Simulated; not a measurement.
**B2Ru, relaxed**

Wanted: the geometry at rest of B2Ru (a borrowed structure type, volume estimated), relaxing the atoms in a fixed cell, and its electronic structure there.

Program: an electronic-structure code. Level of theory: DFT, r2SCAN, no spin polarisation, plane waves, PAW. These are calculated values, not measurements.

## 1. The system as given

Symmetry: Pmmn, No. 59, orthorhombic system. Conventional cell: a = 2.890 Å, b = 4.714 Å, c = 4.122 Å, α = 90.00°, β = 90.00°, γ = 90.00°. Ru (site symmetry mm2) is surrounded by 8 B at 2.17 to 2.33 Å. B (site symmetry m) has 3 B at 1.81 to 1.89 Å and 4 Ru at 2.17 to 2.33 Å as nearest neighbours.

Coordinates:

```
Ru B
1.0
     4.71401    0.00000    0.00000
     0.00000    2.89040    0.00000
     0.00000    0.00000    4.12225
Ru B
2 4
Direct
  0.25000 0.25000 0.15350
  0.75000 0.75000 0.84650
  0.05800 0.25000 0.63200
  0.44200 0.25000 0.63200
  0.55800 0.75000 0.36800
  0.94200 0.75000 0.36800
```

The first density is read from a saved solution for the starting cell.

## 2. The walk to rest

File input.yaml:

```yaml
crystal:
  lattice:
    - [4.714012, 0.0, 0.0]
    - [0.0, 2.890402, 0.0]
    - [0.0, 0.0, 4.122245]
  atoms:
    - { symbol: Ru, position: [0.25, 0.25, 0.1535] }
    - { symbol: Ru, position: [0.75, 0.75, 0.8465] }
    - { symbol: B, position: [0.058, 0.25, 0.632] }
    - { symbol: B, position: [0.442, 0.25, 0.632] }
    - { symbol: B, position: [0.558, 0.75, 0.368] }
    - { symbol: B, position: [0.942, 0.75, 0.368] }
  symmetry: { tolerance: 0.0003 }
kpoints:
  mp_grid: { grid: [5, 7, 5], shift: [0, 0, 0] }
magnetization:
  spin_polarized: false
scf:
  occupations: { method: fermi_dirac }
  lower_state_search: "off"
hamiltonian:
  pseudopotentials: { kind: paw }
  xc: r2scan
basis:
  ecutwfc: 500
  fft_grid_basis: typed
relax:
  max_steps: 60
output:
  forces: true
  stress: true
  eigenvalues: true
  bader: true
  populations: true
  elf: true
  write_potential: true
  volumetric_format: npy
  dos:
    e_range: [-12, 8]
    de: 0.05
    projected: { site_lists: { B: [B], Ru: [Ru] } }
checkpoint:
  read: saved_state
```

Run with:

```
> dft run input.yaml --threads 2 --pin off --max-ram 3584MiB --backend cpu --events-out ev --progress --plain --runs-dir out
```

Before running it: what results should come out? Wanted: moves; energy gained; largest move; pressure left in the fixed cell; character; Bader charges.

As calculated:

| quantity | value |
| --- | --- |
| moves | 3 |
| energy gained | 4.8 meV/atom |
| largest move | 0.03 Å (B) |
| space group (0.01 Å), before / after | Pmmn / Pmmn |
| pressure left in the fixed cell | -12.1 GPa |
| character | metal |
| density of states, mean within 0.25 eV of the Fermi level | 1 per eV per cell |
| Bader charges | Ru +0.18, B -0.09 e |

In the fixed cell the largest move of an atom is 0.03 Å; the energy fell by 4.8 meV per atom. The fixed cell still holds a mean pressure of -12.1 GPa, so it would shrink if let free. With 8 symmetry operations imposed, the end may be a saddle point towards distortions that break them. Bands cross the Fermi level: a metal; within 0.25 eV of the Fermi level the density of states averages 1 per eV per cell, mostly Ru d (60 %) and B p (34 %). By Bader's partition Ru gives up most (+0.18 e) and B takes most (-0.09 e), against the order of Pauling's electronegativities.

Keep in mind: the k mesh is coarse for a cell without a gap; the SCF threshold is loose for a stress.

Cost: the run behind this (6 atoms in its input) took 43 s of wall time on 2 threads of Arm Neoverse V2, with a peak memory of 0.51 GiB. The host was shared, so the time is rough. The program was a development build.
